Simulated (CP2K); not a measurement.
# SiF4 (silicon tetrafluoride): a chain of runs, part 2 of 4

CP2K 2026.2. Earlier steps stand in the parts before.

## (3) The doublet cation: energy and forces at UPBE0-D3(0)/6-31+G(d) (spherical functions, ngrids 4, three body dispersion yes) (run 2)

File molecule.inp:

```
&GLOBAL
  PROJECT molecule
  RUN_TYPE ENERGY_FORCE
  PRINT_LEVEL MEDIUM
&END GLOBAL

&FORCE_EVAL
  METHOD QS
  &DFT
    BASIS_SET_FILE_NAME ./6_31pgs.basis
    POTENTIAL_FILE_NAME POTENTIAL
    CHARGE 1
    MULTIPLICITY 2
    SPIN_POLARIZED T
    &QS
      METHOD GAPW
      EPS_DEFAULT 1.0E-10
    &END QS
    &MGRID
      CUTOFF 220
      REL_CUTOFF 50
      NGRIDS 4
    &END MGRID
    ! isolated system
    &POISSON
      PERIODIC NONE
      POISSON_SOLVER MULTIPOLE
    &END POISSON
    &SCF
      SCF_GUESS ATOMIC
      EPS_SCF 1.0E-07
      MAX_SCF 60
      ADDED_MOS 3
      &DIAGONALIZATION
        ALGORITHM STANDARD
      &END DIAGONALIZATION
      &MIXING
        METHOD DIRECT_P_MIXING
        ALPHA 0.4
      &END MIXING
    &END SCF
    &XC
      &XC_FUNCTIONAL
        &PBE
          SCALE_X 0.75
          SCALE_C 1.0
        &END PBE
      &END XC_FUNCTIONAL
      ! exact exchange
      &HF
        FRACTION 0.25
        &SCREENING
          EPS_SCHWARZ 1.0E-09
          SCREEN_ON_INITIAL_P F
        &END SCREENING
        &INTERACTION_POTENTIAL
          POTENTIAL_TYPE COULOMB
        &END INTERACTION_POTENTIAL
        &MEMORY
          MAX_MEMORY 1750
        &END MEMORY
      &END HF
      &VDW_POTENTIAL
        POTENTIAL_TYPE PAIR_POTENTIAL
        &PAIR_POTENTIAL
          TYPE DFTD3
          PARAMETER_FILE_NAME dftd3.dat
          REFERENCE_FUNCTIONAL PBE0
          R_CUTOFF 15
          CALCULATE_C9_TERM T
        &END PAIR_POTENTIAL
      &END VDW_POTENTIAL
    &END XC
    &PRINT
      &MOMENTS
        PERIODIC F
        REFERENCE COM
        MAX_MOMENT 1
      &END MOMENTS
      &MO ON
        ENERGIES T
        OCCUPATION_NUMBERS T
        NDIGITS 6
        &EACH
          QS_SCF 0
        &END EACH
        ADD_LAST NUMERIC
      &END MO
      &HIRSHFELD OFF
      &END HIRSHFELD
    &END PRINT
  &END DFT
  &SUBSYS
    ! vacuum box
    &CELL
      ABC [angstrom] 10.5 10.1 10.5
      PERIODIC NONE
    &END CELL
    &COORD
      F      5.177719     4.159823     6.500728
      Si     5.032809     4.961771     5.145447
      F      3.972470     6.120575     5.329237
      F      4.549597     3.981756     4.002154
      F      6.431331     5.584811     4.749348
    &END COORD
    &TOPOLOGY
      &CENTER_COORDINATES
      &END CENTER_COORDINATES
    &END TOPOLOGY
    &KIND F
      BASIS_SET 6-31pGs
      POTENTIAL ALL
    &END KIND
    &KIND Si
      BASIS_SET 6-31pGs
      POTENTIAL ALL
    &END KIND
  &END SUBSYS
  &PRINT
    &FORCES ON
    &END FORCES
  &END PRINT
&END FORCE_EVAL
```

Launch:

```bash
OMP_NUM_THREADS=2 cp2k.psmp -i molecule.inp -o molecule.out
```

Log:

```text
CP2K| version string:                                       CP2K version 2026.2
 CP2K| Input file name                                              molecule.inp

 GLOBAL| Basis set file name                                     ./6_31pgs.basis
 GLOBAL| Potential file name                                           POTENTIAL
 GLOBAL| Coordinate file name                                      __STD_INPUT__
 GLOBAL| Method name                                                        CP2K
 GLOBAL| Project name                                                   molecule
 GLOBAL| Run type                                                   ENERGY_FORCE
 GLOBAL| FFT library                                                       FFTW3
 GLOBAL| Diagonalization library                                       ScaLAPACK
 GLOBAL| Global print level                                               MEDIUM
 GLOBAL| Total number of message passing processes                             1
 GLOBAL| Number of threads for this process                                    2
 GLOBAL| CPU model name                                                  UNKNOWN

 CELL| Volume [angstrom^3]:                                          1113.525000
 CELL| Vector a [angstrom]:      10.500     0.000     0.000   |a| =    10.500000
 CELL| Vector b [angstrom]:       0.000    10.100     0.000   |b| =    10.100000
 CELL| Vector c [angstrom]:       0.000     0.000    10.500   |c| =    10.500000
 CELL| Angle (b,c), alpha [degree]:                                    90.000000
 CELL| Angle (a,c), beta  [degree]:                                    90.000000
 CELL| Angle (a,b), gamma [degree]:                                    90.000000
 CELL| Numerically orthorhombic:                                             YES
 CELL| Periodicity                                                          NONE

 GENERATE|  Preliminary Number of Bonds generated:                             0
 GENERATE|  Achieved consistency in connectivity generation.

 PW_GRID| Information for grid number                                          1
 PW_GRID| Cutoff [a.u.]                                                     28.9
 PW_GRID| spherical cutoff:                                                   NO
 PW_GRID|   Bounds   1              0      49                Points:          50
 PW_GRID|   Bounds   2              0      49                Points:          50
 PW_GRID|   Bounds   3              0      49                Points:          50
 PW_GRID| Volume element (a.u.^3)  0.6012E-01     Volume (a.u.^3)      7514.4393
 PW_GRID| Grid span                                                    HALFSPACE

 DFT| Spin unrestricted (spin-polarized) Kohn-Sham calculation               UKS
 DFT| Multiplicity                                                             2
 DFT| Number of spin states                                                    2
 DFT| Charge                                                                   1
 DFT| Self-interaction correction (SIC)                                       NO
 DFT| Cutoffs: density                                              1.000000E-10
 DFT|          gradient                                             1.000000E-10
 DFT|          tau                                                  1.000000E-10
 DFT|          cutoff_smoothing_range                               0.000000E+00
 DFT| XC density smoothing                                                  NONE
 DFT| XC derivatives                                                          PW

 FUNCTIONAL| PBE:

 vdW POTENTIAL|                                                   Pair Potential
 vdW POTENTIAL|          DFT-D3 (Version 3.1)
 vdW POTENTIAL|          Potential Form: S. Grimme et al, JCP 132: 154104 (2010)
 vdW POTENTIAL|          Zero Damping
 vdW POTENTIAL|          Cutoff Radius [Bohr]:                             28.35
 vdW POTENTIAL|          s6 Scaling Factor:                               1.0000
 vdW POTENTIAL|          sr6 Scaling Factor:                              1.2870
 vdW POTENTIAL|          s8 Scaling Factor:                               0.9280
 vdW POTENTIAL|          Cutoff for CN calculation:                   0.1000E-05

 QS| Method:                                                                GAPW
 QS| Density plane wave grid type                        NON-SPHERICAL FULLSPACE
 QS| Number of grid levels:                                                    4
 QS| Density cutoff [a.u.]:                                                110.0
 QS| Multi grid cutoff [a.u.]: 1) grid level                               110.0
 QS|                           2) grid level                                36.7
 QS|                           3) grid level                                12.2
 QS|                           4) grid level                                 4.1
 QS| Grid level progression factor:                                          3.0
 QS| Relative density cutoff [a.u.]:                                        25.0
 QS| Interaction thresholds: eps_pgf_orb:                                1.0E-05
 QS|                         eps_filter_matrix:                          0.0E+00
 QS|                         eps_core_charge:                            1.0E-12
 QS|                         eps_rho_gspace:                             1.0E-10
 QS|                         eps_rho_rspace:                             1.0E-10
 QS|                         eps_gvg_rspace:                             1.0E-05
 QS|                         eps_ppl:                                    1.0E-02
 QS|                         eps_ppnl:                                   1.0E-07
[... 178 lines left out ...]
  Step     Update method      Time    Convergence         Total energy    Change
[... 1 line left out ...]
  Decoupling Energy:                                               0.0880551799
[... 2 lines left out ...]
  Decoupling Energy:                                               0.0870616468
[... 1 line left out ...]
  Decoupling Energy:                                               0.0864863689
[... 1 line left out ...]
  Decoupling Energy:                                               0.0862394748
[... 1 line left out ...]
  Decoupling Energy:                                               0.0860929332
[... 1 line left out ...]
  Decoupling Energy:                                               0.0860408373
[... 1 line left out ...]
  Decoupling Energy:                                               0.0859704013
[... 1 line left out ...]
  Decoupling Energy:                                               0.0859594260
[... 1 line left out ...]
  Decoupling Energy:                                               0.0859537278
[... 1 line left out ...]
  Decoupling Energy:                                               0.0859628820
[... 1 line left out ...]
  Decoupling Energy:                                               0.0859577126
[... 1 line left out ...]
  Decoupling Energy:                                               0.0859555598
[... 1 line left out ...]
  Decoupling Energy:                                               0.0859552352
[... 1 line left out ...]
  Decoupling Energy:                                               0.0859551236
[... 1 line left out ...]
  Decoupling Energy:                                               0.0859572355
[... 1 line left out ...]
  Decoupling Energy:                                               0.0859536072
[... 1 line left out ...]
  Decoupling Energy:                                               0.0859534211
[... 1 line left out ...]
  Decoupling Energy:                                               0.0859505851
[... 1 line left out ...]
  Decoupling Energy:                                               0.0859513178
[... 1 line left out ...]
  Decoupling Energy:                                               0.0859497584
[... 1 line left out ...]
  Decoupling Energy:                                               0.0859492263
[... 1 line left out ...]
  Decoupling Energy:                                               0.0859512418
[... 1 line left out ...]
  Decoupling Energy:                                               0.0859502446
[... 1 line left out ...]
  Decoupling Energy:                                               0.0859500168
[... 1 line left out ...]
  Decoupling Energy:                                               0.0859499562
[... 1 line left out ...]
  Decoupling Energy:                                               0.0859498827
[... 1 line left out ...]
  Decoupling Energy:                                               0.0859501467
[... 1 line left out ...]
  Decoupling Energy:                                               0.0859497891
[... 1 line left out ...]
  Decoupling Energy:                                               0.0859499956
[... 1 line left out ...]
  Decoupling Energy:                                               0.0859508093
[... 1 line left out ...]
  Decoupling Energy:                                               0.0859495469
[... 1 line left out ...]
  Decoupling Energy:                                               0.0859490814
[... 1 line left out ...]
  Decoupling Energy:                                               0.0859491993
[... 1 line left out ...]
  Decoupling Energy:                                               0.0859492143
[... 1 line left out ...]
  Decoupling Energy:                                               0.0859488914
[... 1 line left out ...]
  Decoupling Energy:                                               0.0859490764
[... 1 line left out ...]
  Decoupling Energy:                                               0.0859490767
[... 1 line left out ...]
  Decoupling Energy:                                               0.0859490866
[... 1 line left out ...]
  Decoupling Energy:                                               0.0859489386
[... 1 line left out ...]
  Decoupling Energy:                                               0.0859490116
[... 1 line left out ...]
  Decoupling Energy:                                               0.0859488715
[... 1 line left out ...]
  Decoupling Energy:                                               0.0859490571
    42 DIIS/Diag.  0.44E-03    0.7     0.00029478      -688.0530564984  2.25E-06
  Decoupling Energy:                                               0.0859489815
    43 DIIS/Diag.  0.37E-03    0.7     0.00027667      -688.0530572494 -7.51E-07
  Decoupling Energy:                                               0.0859488498
    44 DIIS/Diag.  0.31E-03    0.7     0.00019467      -688.0530582090 -9.60E-07
  Decoupling Energy:                                               0.0859489231
    45 DIIS/Diag.  0.27E-03    0.7     0.00030511      -688.0530582343 -2.53E-08
  Decoupling Energy:                                               0.0859489666
    46 DIIS/Diag.  0.22E-03    0.7     0.00071807      -688.0530589185 -6.84E-07
  Decoupling Energy:                                               0.0859488279
    47 DIIS/Diag.  0.37E-03    0.7     0.00047086      -688.0530607722 -1.85E-06
  Decoupling Energy:                                               0.0859489609
    48 DIIS/Diag.  0.37E-03    0.7     0.00019993      -688.0530593310  1.44E-06
  Decoupling Energy:                                               0.0859488489
    49 DIIS/Diag.  0.28E-03    0.7     0.00018027      -688.0530593890 -5.80E-08
  Decoupling Energy:                                               0.0859488734
    50 DIIS/Diag.  0.37E-03    0.7     0.00018818      -688.0530592792  1.10E-07
  Decoupling Energy:                                               0.0859489163
    51 DIIS/Diag.  0.26E-03    0.7     0.00025510      -688.0530593202 -4.10E-08
  Decoupling Energy:                                               0.0859489660
    52 DIIS/Diag.  0.28E-03    0.7     0.00043925      -688.0530601442 -8.24E-07
  Decoupling Energy:                                               0.0859489341
    53 DIIS/Diag.  0.51E-03    0.7     0.00031116      -688.0530602465 -1.02E-07
  Decoupling Energy:                                               0.0859488051
    54 DIIS/Diag.  0.27E-03    0.7     0.00035008      -688.0530609763 -7.30E-07
  Decoupling Energy:                                               0.0859488211
    55 DIIS/Diag.  0.30E-03    0.7     0.00023333      -688.0530619759 -1.00E-06
  Decoupling Energy:                                               0.0859488013
    56 DIIS/Diag.  0.21E-03    0.7     0.00026379      -688.0530614872  4.89E-07
  Decoupling Energy:                                               0.0859489369
    57 DIIS/Diag.  0.30E-03    0.7     0.00030035      -688.0530618813 -3.94E-07
  Decoupling Energy:                                               0.0859488336
    58 DIIS/Diag.  0.35E-03    0.7     0.00030423      -688.0530623777 -4.96E-07
  Decoupling Energy:                                               0.0859488936
    59 DIIS/Diag.  0.20E-03    0.6     0.00022424      -688.0530620025  3.75E-07
  Decoupling Energy:                                               0.0859488151
    60 DIIS/Diag.  0.21E-03    0.7     0.00010338      -688.0530622830 -2.81E-07

  Leaving inner SCF loop after reaching    60 steps.

  Electronic density on regular grids:        -31.6273459973       17.3726540027
  Core density on regular grids:               50.0000000000        0.0000000000
  Hard and soft densities (Lebedev):          -76.1421147683      -58.7694658201
  Total Rho_soft + Rho1_hard - Rho1_soft      -48.9999949455
  Total charge density (r-space):               1.0000050545
  Total Rho_soft + Rho0_soft (g-space):         1.0000043523

  Overlap energy of the core charge distribution:               0.00000019879816
  Self energy of the core charge distribution:               -543.91396598392032
  Core Hamiltonian energy:                                   -181.09257827319189
  Hartree energy:                                              69.74278382197909
  Exchange-correlation energy:                                -14.94644522560300
  Hartree-Fock Exchange energy:                               -15.04533847071056
  Dispersion energy:                                           -0.00117944931970

  GAPW| Exc from hard and soft atomic rho1:                   -31.95096927367873
  GAPW| local Eh = 1 center integrals:                         29.15463037259963

  Total energy:                                              -688.05306228304744

 *******************************************************************************
 *   ___                                                                       *
 *  /   \                                                                      *
 * [ABORT]                                                                     *
 *  \___/     SCF run NOT converged. To continue the calculation regardless,   *
 *    |             please set the keyword IGNORE_CONVERGENCE_FAILURE.         *
 *  O/|                                                                        *
 * /| |                                                                        *
 * / \                                                            qs_scf.F:702 *
 *******************************************************************************

 ===== Routine Calling Stack =====

            4 scf_env_do_scf
            3 qs_energies
            2 qs_forces
            1 CP2K

Program received signal SIGABRT: Process abort signal.
```

Wall time 43 s (2 threads of Arm Neoverse V2, shared host); peak memory 0.79 GiB.

No converged result was reached.

(Continued in part 3 of 4.)
